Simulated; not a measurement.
# Zr: what a guessed cell relaxes into

Where does this trial cell of Zr go when cell and atoms are let free?

Method: DFT PBE, scalar-relativistic, plane waves, PAW.

## (1) The system as given

The structure is cubic, space group Pm-3m (No. 221). The conventional cell has a = 4.320 Å, b = 4.320 Å, c = 4.320 Å, α = 90.00°, β = 90.00°, γ = 90.00°. Zr (site symmetry 4/mmm) has 8 Zr at 3.05 Å as nearest neighbours.

Structure file:

```
CELL_PARAMETERS angstrom
4.32026 0.00000 0.00000
0.00000 4.32026 0.00000
0.00000 0.00000 4.32026
ATOMIC_POSITIONS crystal
Zr 0.50000 0.00000 0.00000
Zr 0.00000 0.50000 0.00000
Zr 0.00000 0.00000 0.50000
```

A structure generator made this guess: random cell by space group and Wyckoff sites (Pm-3m, No. 221). Its size is a rough estimate.

## (2) The guess as it stands, on a coarse mesh

File input.yaml:

```yaml
crystal:
  lattice:
    - [4.32026086, 0.0, 0.0]
    - [0.0, 4.32026086, 0.0]
    - [0.0, 0.0, 4.32026086]
  atoms:
    - { symbol: Zr, position: [0.5, 0.0, 0.0] }
    - { symbol: Zr, position: [0.0, 0.5, 0.0] }
    - { symbol: Zr, position: [0.0, 0.0, 0.5] }
basis:
  ecutwfc: 420
kpoints:
  mp_grid: { grid: [4, 4, 4] }
hamiltonian:
  xc: pbe
scf:
  occupations: { method: gaussian, width: 0.1 }
  lower_state_search: "off"
output:
  forces: true
  stress: true
  eigenvalues: true
```

Launch:

```console
> dft run input.yaml --threads 1 --pin off --max-ram 2560MiB --backend cpu --events-out ev --progress --plain --runs-dir out
```

What it wrote, shortened:

```text
Warning: RAYON_NUM_THREADS=1 ignored (pool sized by the plan → 1); use --threads N
[...]
Pseudopotentials: kind: paw
Pseudopotential: Zr, paw, valence charge 12, recommended cutoff 420 eV (normal), Zr.paw
Functional definition: PBE
[...]
Crystal: 3 atoms, lattice volume = 80.636 Å³
Basis set: ecut = 420 eV, 1575 PW (Γ), exchange–correlation on 60×60×60 points (8 copies of the dense FFT grid, shifted against one another)
Bands: 22, of which v1, the nominal top of the filled ones, is band 18 counted from 1 (17 counted from 0)
Symmetry: 48 space group operations
Space group: Pm-3m (ITA 221), of the structure as read, at distance tolerance 4.3e-5 Å
k-points: 10 of 64
[...]
SCF iter   1: F=—  HF=-12549.226074 eV  |F-HF|=—  |Δ(HF+E_count)|=         —  Δρ=6.82e-3  dr2=2.84e-2  ethr=1.77e-3  ⟨swp⟩=4.1  Hψ=850  notcnv=0
[...]
SCF iter   7: F=-12549.224624 eV  HF=-12549.224624 eV  |F-HF|=2.13e-9  |Δ(HF+E_count)|=   9.00e-8  Δρ=2.69e-6  dr2=2.84e-9  ethr=2.78e-10  ⟨swp⟩=4.5  Hψ=719  notcnv=0
[...]
SCF converged after 7 iterations
Free energy (F): -12549.224624 eV
[...]
E sigma→0 (E₀):  -12549.204294 eV
Entropy (-TS):   -0.040660 eV (-13.553 meV/atom)
Fermi energy:    11.405539 eV
[...]
--- Forces (eV/Å), atoms counted from 1 ---
  atom   1  Zr     0.00000000    -0.00000000     0.00000000
  atom   2  Zr     0.00000000     0.00000000     0.00000000
  atom   3  Zr     0.00000000     0.00000000     0.00000000
[...]
--- Stress (GPa, compression-positive) ---
       -1.276565       0.000000       0.000000
        0.000000      -1.276565       0.000000
        0.000000       0.000000      -1.276565
  P = ⅓ Tr σ = -1.2766 GPa (-12.766 kbar)
--- Band table (eV; the first three rows and the last of 10) ---
  k-point 0: bands = ["-37.2385", "-36.9942", "-36.9942", "-15.6627", "-15.6627", "-15.6627", "-15.0821", "-15.0821", "-15.0821", "-14.6929", "-14.6929", "-14.6929", "6.4881", "8.2509", "9.9168", "9.9168", "9.9168", "9.9208", "9.9208", "14.3972", "14.3972", "14.3972"]
[...]
```

Wall time 1.2 s (1 thread of Intel Xeon at 2.70GHz, shared host); peak memory 0.33 GiB.

Read-out: pressure -1.3 GPa, largest force 0.00 eV/Å, gap on this mesh none (metal). A cheap, loose relaxation comes first.

## (3) Rough relaxation on the coarse mesh

Edit input.yaml of step 2 so:

```diff
@@ -22 +22,6 @@
   eigenvalues: true
+relax:
+  adjacent_minimum: "off"
+  f_tol: 0.04
+  max_steps: 70
+  cell: { stress_tol: 0.4 }
```

Launch:

```console
> dft run input.yaml --threads 1 --pin off --max-ram 2560MiB --backend cpu --events-out ev --progress --plain --runs-dir out
```

What it wrote:

```text
Warning: RAYON_NUM_THREADS=1 ignored (pool sized by the plan → 1); use --threads N
Engine: dft, x86_64-unknown-linux-gnu
[... 3 set-up lines as earlier in the session ...]
  parameter kappa = 0.804
  parameter beta = 0.06672455060314922
  exchange = pbe_x(kappa = kappa, mu = beta*pi^2/3)
  correlation = pbe_c(beta = beta)
Crystal: 3 atoms, lattice volume = 80.636 Å³
Basis set: ecut = 420 eV, 1575 PW (Γ), exchange–correlation on 60×60×60 points (8 copies of the dense FFT grid, shifted against one another)
Bands: 22, of which v1, the nominal top of the filled ones, is band 18 counted from 1 (17 counted from 0)
[... 2 set-up lines as earlier in the session ...]
k-points: 10 of 64
Non-local potential: Zr, projectors of the file, l = 0: 3, l = 1: 2, l = 2: 2, l = 3: 2
PAW form: soft (Blöchl's): semilocal exchange-correlation on the pseudo side does not see the compensation charge
PAW one-centre angular grid: Zr, 590 points (default); XC on 64 Gauss nodes
Initial density: superposition of atomic densities (neutral atoms: chi_scale 0, normalization atom), corrected by the library's trained network
Initial wavefunctions: pseudopotential atomic-orbital guess
Functional: x = pbe(κ = 0.804, μ = 0.2195149727645171), c = pbe(β = 0.06672455060314922)
SCF iter   1: F=—  HF=-12549.226074 eV  |F-HF|=—  |Δ(HF+E_count)|=         —  Δρ=6.82e-3  dr2=2.84e-2  ethr=1.77e-3  ⟨swp⟩=4.1  Hψ=850  notcnv=0
preconditioner: auto → Kerker (q_TF=auto, 2.385 Å⁻¹)  [metal: Δε(μ)=0.017 eV  Ē_g=2.337 eV  σ=0.100 eV  W_gap=0.10  n_scr=18 (ndim 8)  ℏωp=14.3 eV  f_vac=0.000  D(μ)=7.71/eV (n_scr^D=92)]
SCF iter   2: F=—  HF=-12549.224840 eV  |F-HF|=—  |Δ(HF+E_count)|=   1.23e-3  Δρ=4.27e-3  dr2=1.21e-2  ethr=7.90e-5  ⟨swp⟩=1.4  Hψ=308  notcnv=0
SCF iter   3: F=—  HF=-12549.224617 eV  |F-HF|=—  |Δ(HF+E_count)|=   2.23e-4  Δρ=5.93e-4  dr2=2.76e-4  ethr=3.36e-5  ⟨swp⟩=1.9  Hψ=231  notcnv=0
SCF iter   4: F=—  HF=-12549.224623 eV  |F-HF|=—  |Δ(HF+E_count)|=   5.32e-6  Δρ=1.84e-4  dr2=2.99e-5  ethr=7.68e-7  ⟨swp⟩=1.9  Hψ=228  notcnv=0
SCF iter   5: F=—  HF=-12549.224623 eV  |F-HF|=—  |Δ(HF+E_count)|=   4.23e-7  Δρ=4.68e-5  dr2=3.44e-6  ethr=8.30e-8  ⟨swp⟩=1.2  Hψ=220  notcnv=0
SCF iter   6: F=—  HF=-12549.224623 eV  |F-HF|=—  |Δ(HF+E_count)|=   4.38e-7  Δρ=1.91e-5  dr2=4.63e-7  ethr=9.54e-9  ⟨swp⟩=2.0  Hψ=246  notcnv=0
SCF iter   7: F=-12549.224624 eV  HF=-12549.224624 eV  |F-HF|=2.13e-9  |Δ(HF+E_count)|=   9.00e-8  Δρ=2.69e-6  dr2=2.84e-9  ethr=2.78e-10  ⟨swp⟩=4.5  Hψ=719  notcnv=0
SCF 1 converged in 7 iterations: F = -12549.224624 eV  dr2 = 2.84e-9
relax step   1: F+E_penalty+E_count = -12549.22462356 eV  Δ(F+E_penalty+E_count) = +0.000e0 eV  max|allowed force component| = 1.096e-29 eV/Å  Δτ_max = 0.0000 Å  P = -1.277 GPa  Ω = 80.636 Å³  (7 SCF iters, dr2 threshold 1.00e-7 eV, accepted)
Crystal: 3 atoms, lattice volume = 77.752 Å³
Basis set: ecut = 420 eV, 1503 PW (Γ), exchange–correlation on 60×60×60 points (8 copies of the dense FFT grid, shifted against one another)
Initial density: handed on by an earlier stage of this run
Initial wavefunctions: those handed on with the density
iter 1 solved again at ethr=5.74e-6 eV; its pass at ethr=3.10e-3 eV (dr2=2.07e-3 eV) is discarded
SCF iter   1: F=—  HF=-12549.228456 eV  |F-HF|=—  |Δ(HF+E_count)|=         —  Δρ=1.13e-3  dr2=2.20e-3  ethr=5.74e-6  ⟨swp⟩=1.4  Hψ=1198  notcnv=0
preconditioner: auto → Kerker (q_TF=auto, 2.400 Å⁻¹)  [metal: Δε(μ)=0.066 eV  Ē_g=2.421 eV  σ=0.100 eV  W_gap=0.34  n_scr=18 (ndim 8)  ℏωp=14.6 eV  f_vac=0.000  D(μ)=7.04/eV (n_scr^D=80)]
SCF iter   2: F=—  HF=-12549.228137 eV  |F-HF|=—  |Δ(HF+E_count)|=   3.18e-4  Δρ=7.13e-4  dr2=1.03e-3  ethr=5.74e-6  ⟨swp⟩=1.0  Hψ=220  notcnv=0
SCF iter   3: F=—  HF=-12549.227843 eV  |F-HF|=—  |Δ(HF+E_count)|=   2.94e-4  Δρ=1.65e-4  dr2=3.82e-5  ethr=2.85e-6  ⟨swp⟩=2.0  Hψ=271  notcnv=0
SCF iter   4: F=—  HF=-12549.227820 eV  |F-HF|=—  |Δ(HF+E_count)|=   2.31e-5  Δρ=4.46e-5  dr2=2.05e-6  ethr=1.06e-7  ⟨swp⟩=2.0  Hψ=275  notcnv=0
SCF iter   5: F=-12549.227821 eV  HF=-12549.227821 eV  |F-HF|=7.24e-8  |Δ(HF+E_count)|=   4.21e-7  Δρ=1.33e-5  dr2=2.04e-7  ethr=8.33e-10  ⟨swp⟩=5.1  Hψ=986  notcnv=0
SCF 2 converged in 5 iterations: F = -12549.227821 eV  dr2 = 2.04e-7
relax step   2: F+E_penalty+E_count = -12549.22782084 eV  Δ(F+E_penalty+E_count) = -3.197e-3 eV  max|allowed force component| = 2.244e-29 eV/Å  Δτ_max = 0.0000 Å  P = +1.017 GPa  Ω = 77.752 Å³  energy of the carried Pulay correction = +2.657e-4 eV  (5 SCF iters, dr2 threshold 3.00e-7 eV, accepted)
Crystal: 3 atoms, lattice volume = 79.005 Å³
Basis set: ecut = 420 eV, 1551 PW (Γ), exchange–correlation on 60×60×60 points (8 copies of the dense FFT grid, shifted against one another)
iter 1 solved again at ethr=1.30e-6 eV; its pass at ethr=3.10e-3 eV (dr2=4.69e-4 eV) is discarded
SCF iter   1: F=—  HF=-12549.231661 eV  |F-HF|=—  |Δ(HF+E_count)|=         —  Δρ=5.15e-4  dr2=4.68e-4  ethr=1.30e-6  ⟨swp⟩=1.4  Hψ=1199  notcnv=0
preconditioner: auto → Kerker (q_TF=auto, 2.393 Å⁻¹)  [metal: Δε(μ)=0.058 eV  Ē_g=2.385 eV  σ=0.100 eV  W_gap=0.30  n_scr=18 (ndim 8)  ℏωp=14.5 eV  f_vac=0.000  D(μ)=7.25/eV (n_scr^D=80)]
SCF iter   2: F=—  HF=-12549.231592 eV  |F-HF|=—  |Δ(HF+E_count)|=   6.83e-5  Δρ=3.23e-4  dr2=2.16e-4  ethr=1.30e-6  ⟨swp⟩=1.0  Hψ=220  notcnv=0
SCF iter   3: F=—  HF=-12549.231517 eV  |F-HF|=—  |Δ(HF+E_count)|=   7.53e-5  Δρ=7.39e-5  dr2=8.03e-6  ethr=6.00e-7  ⟨swp⟩=2.0  Hψ=270  notcnv=0
SCF iter   4: F=—  HF=-12549.231517 eV  |F-HF|=—  |Δ(HF+E_count)|=   4.65e-7  Δρ=2.03e-5  dr2=4.36e-7  ethr=2.23e-8  ⟨swp⟩=2.0  Hψ=274  notcnv=0
SCF iter   5: F=-12549.231517 eV  HF=-12549.231517 eV  |F-HF|=1.75e-8  |Δ(HF+E_count)|=   9.25e-8  Δρ=5.83e-6  dr2=3.86e-8  ethr=8.33e-10  ⟨swp⟩=3.9  Hψ=651  notcnv=0
SCF 3 converged in 5 iterations: F = -12549.231517 eV  dr2 = 3.86e-8
relax step   3: F+E_penalty+E_count = -12549.23151676 eV  Δ(F+E_penalty+E_count) = -3.696e-3 eV  max|allowed force component| = 3.024e-30 eV/Å  Δτ_max = 0.0000 Å  P = -0.028 GPa  Ω = 79.005 Å³  energy of the carried Pulay correction = +1.491e-4 eV  (5 SCF iters, dr2 threshold 3.00e-7 eV, accepted)
Initial wavefunctions: pseudopotential atomic-orbital guess (no wavefunctions were taken with the density)
iter 1 solved again at ethr=2.21e-7 eV; its pass at ethr=3.10e-3 eV (dr2=7.97e-5 eV) is discarded
SCF iter   1: F=—  HF=-12549.231406 eV  |F-HF|=—  |Δ(HF+E_count)|=         —  Δρ=1.77e-5  dr2=6.20e-8  ethr=2.21e-7  ⟨swp⟩=3.1  Hψ=1451  notcnv=0
eigensolver tolerance schedule: the retry pair's looser diagonalisation over-reported the residual by 1284.16 of it (diagonalisation noise at 0.10 of the residual, at the tolerance the schedule requests for it); recorded, not acted on — ethr = c·dr2/N_el stays at c = 1.0e-1
preconditioner: auto → Kerker (q_TF=auto, 2.393 Å⁻¹)  [metal: Δε(μ)=0.053 eV  Ē_g=2.386 eV  σ=0.100 eV  W_gap=0.28  n_scr=18 (ndim 8)  ℏωp=14.5 eV  f_vac=0.000  D(μ)=7.38/eV (n_scr^D=80)]
SCF iter   2: F=—  HF=-12549.231390 eV  |F-HF|=—  |Δ(HF+E_count)|=   1.58e-5  Δρ=9.94e-6  dr2=2.83e-8  ethr=1.72e-10  ⟨swp⟩=2.3  Hψ=403  notcnv=0
SCF iter   3: F=—  HF=-12549.231390 eV  |F-HF|=—  |Δ(HF+E_count)|=   2.76e-8  Δρ=1.94e-6  dr2=3.09e-9  ethr=7.85e-11  ⟨swp⟩=2.8  Hψ=398  notcnv=0
SCF iter   4: F=-12549.231390 eV  HF=-12549.231390 eV  |F-HF|=2.00e-11  |Δ(HF+E_count)|=  6.82e-10  Δρ=4.48e-7  dr2=2.04e-10  ethr=5.33e-12  ⟨swp⟩=4.1  Hψ=695  notcnv=0
SCF 4 converged in 4 iterations: F = -12549.231390 eV  dr2 = 2.04e-10
relax step   4: F+E_penalty+E_count = -12549.23138979 eV  Δ(F+E_penalty+E_count) = +1.270e-4 eV  max|allowed force component| = 2.980e-30 eV/Å  Δτ_max = 0.0000 Å  P = -0.029 GPa  Ω = 79.005 Å³  stress off target by 2.87e-2 GPa  SCF on the basis re-selected at this cell (its energy is not comparable with the rows above)  (4 SCF iters)
basis re-selected at this cell: Δ(F+E_penalty+E_count) = +1.270e-4 eV, ΔP = -0.001 GPa vs the last step (what re-selecting the basis moved, of the pressure what is left beyond the Pulay correction that the steps carried, after the strain that the cell walked since its last selection, with what the two solves' SCF thresholds leave and, on support functions, any second-order correction that the steps lacked; it is no measure of the basis error at this ecutwfc). This SCF's stress stands 2.87e-2 GPa from its target on what of the cell is left free (relax.cell.stress_tol is 4.00e-1 GPa) and its largest allowed force component is 2.98e-30 eV/Å (relax.f_tol is 4.00e-2 eV/Å): within both
SCF converged after 4 iterations
Free energy (F): -12549.231390 eV
Harris-Foulkes:  -12549.231390 eV  (|F-HF|=2.00e-11)
Internal energy: -12549.194497 eV  (E = F + TS)
E sigma→0 (E₀):  -12549.212943 eV
Entropy (-TS):   -0.036893 eV (-12.298 meV/atom)
Fermi energy:    11.695113 eV
--- Per-component energies (eV) ---
  E_band       = -363.931194
  E_kinetic    = 998.491437
  E_local      = -2296.732738  (includes V_loc(G=0)·N_el)
  E_nonlocal   = 245.596965
  E_hartree    = 750.966849
  E_xc         = -482.923612
  E_vxc        = -570.184446  (∫ρ·V_xc dr)
  E_paw        = -8863.455091  (= ΣΔE_a)
  E_vpaw       = -243.036314  (= ΣTr[D̂ρ^β])
  E_aug_tail   = 0.000075  (compensation charges beyond the density's cutoff)
  E_ewald      = -2901.138381
  E_smearing   = -0.036893  (= −TS)
  E_closure    = 0.000000  (closes the sum)
  Σ components = -12549.231390   (vs F -12549.231390, Δ=0.00e0)
--- Forces (eV/Å), atoms counted from 1 ---
  atom   1  Zr    -0.00000000    -0.00000000     0.00000000
  atom   2  Zr    -0.00000000    -0.00000000    -0.00000000
  atom   3  Zr    -0.00000000    -0.00000000    -0.00000000
  max |Σ_I F_I| component: 5.26e-30 eV/Å
--- Stress (GPa, compression-positive) ---
       -0.028687      -0.000000       0.000000
       -0.000000      -0.028687       0.000000
        0.000000       0.000000      -0.028687
  P = ⅓ Tr σ = -0.0287 GPa (-0.287 kbar)
--- Band table (eV; the first three rows and the last of 10) ---
  k-point 0: bands = ["-36.9192", "-36.6544", "-36.6544", "-15.3719", "-15.3719", "-15.3719", "-14.7471", "-14.7471", "-14.7471", "-14.3439", "-14.3439", "-14.3439", "6.7447", "8.4367", "10.1520", "10.1520", "10.1520", "10.1714", "10.1714", "14.7445", "14.7445", "14.7445"]
  k-point 1: bands = ["-36.8858", "-36.6883", "-36.6539", "-15.2922", "-15.2922", "-15.2440", "-14.7810", "-14.7810", "-14.7603", "-14.5134", "-14.4007", "-14.4007", "7.4383", "8.9656", "10.1581", "10.3453", "10.6464", "10.6464", "10.8555", "13.8368", "13.8368", "14.2194"]
  k-point 2: bands = ["-36.8315", "-36.7431", "-36.6535", "-15.1812", "-15.1812", "-14.9660", "-14.8487", "-14.8487", "-14.8325", "-14.7734", "-14.4548", "-14.4548", "8.5502", "9.7233", "9.8302", "10.5827", "11.5848", "11.5848", "11.9573", "12.6582", "12.6582", "13.5276"]
  k-point 9: bands = ["-36.7408", "-36.7408", "-36.7408", "-15.7165", "-15.3040", "-15.3040", "-15.3040", "-14.4053", "-14.4053", "-14.4053", "-14.3479", "-14.3479", "9.2742", "9.5499", "9.5499", "9.5499", "12.5798", "12.5798", "12.5798", "13.7280", "14.0684", "14.0684"]
--- Relaxed structure (3 steps of the walk, 3 accepted, 1 SCFs on fresh bases) ---
  F+E_penalty+E_count = -12549.23138979 eV   max|allowed force component| = 2.980e-30 eV/Å   (the final SCF, on the basis selected at the relaxed cell)
  cell:  # Å, volume = 79.0048 Å³
    - [4.290927181903497, 2.5679065925163143e-34, 7.382731453484404e-34]
    - [-6.419766481290786e-35, 4.290927181903497, 9.62964972193618e-35]
    - [9.62964972193618e-34, 9.62964972193618e-35, 4.290927181903497]
  atoms:
    - { symbol: Zr, position: [0.5, 1.8574591585222856e-36, 6.191530528408599e-37] }
    - { symbol: Zr, position: [2.4766122113621064e-36, 0.5, -3.0957652642042325e-37] }
    - { symbol: Zr, position: [2.4766122113621138e-36, -2.7861887377832974e-36, 0.5] }
```

Run time: 5.2 s. Hardware: 1 thread of Intel Xeon at 2.70GHz, shared host; peak memory 0.35 GiB.

The steps of the relaxation:

```csv
step,energy from step 1 (eV/cell),largest force component (eV/Å),pressure (GPa),volume (Å³)
1,0.0000,0.0000,-1.28,80.64
2,-0.0032,0.0000,1.02,77.75
3,-0.0069,0.0000,-0.03,79.00
4,-0.0068,0.0000,-0.03,79.00
```

Step 1 is the start. Step 4 repeats the geometry before it on a plane-wave basis chosen anew for that cell, so its energy need not be comparable with the rows above.

|  | before | after | change |
| --- | --- | --- | --- |
| a (Å) | 4.320 | 4.291 | -0.7 % |
| b (Å) | 4.320 | 4.291 | -0.7 % |
| c (Å) | 4.320 | 4.291 | -0.7 % |
| volume (Å³/atom) | 26.88 | 26.33 | -2.0 % |
| shortest distance (Å) | 3.055 | 3.034 | -0.7 % |
| space group (0.01 Å) | Pm-3m | Pm-3m | same |

The run keeps the 48 symmetry operations of the start, so it could not have lowered the symmetry.

[end of part 1 of 2]
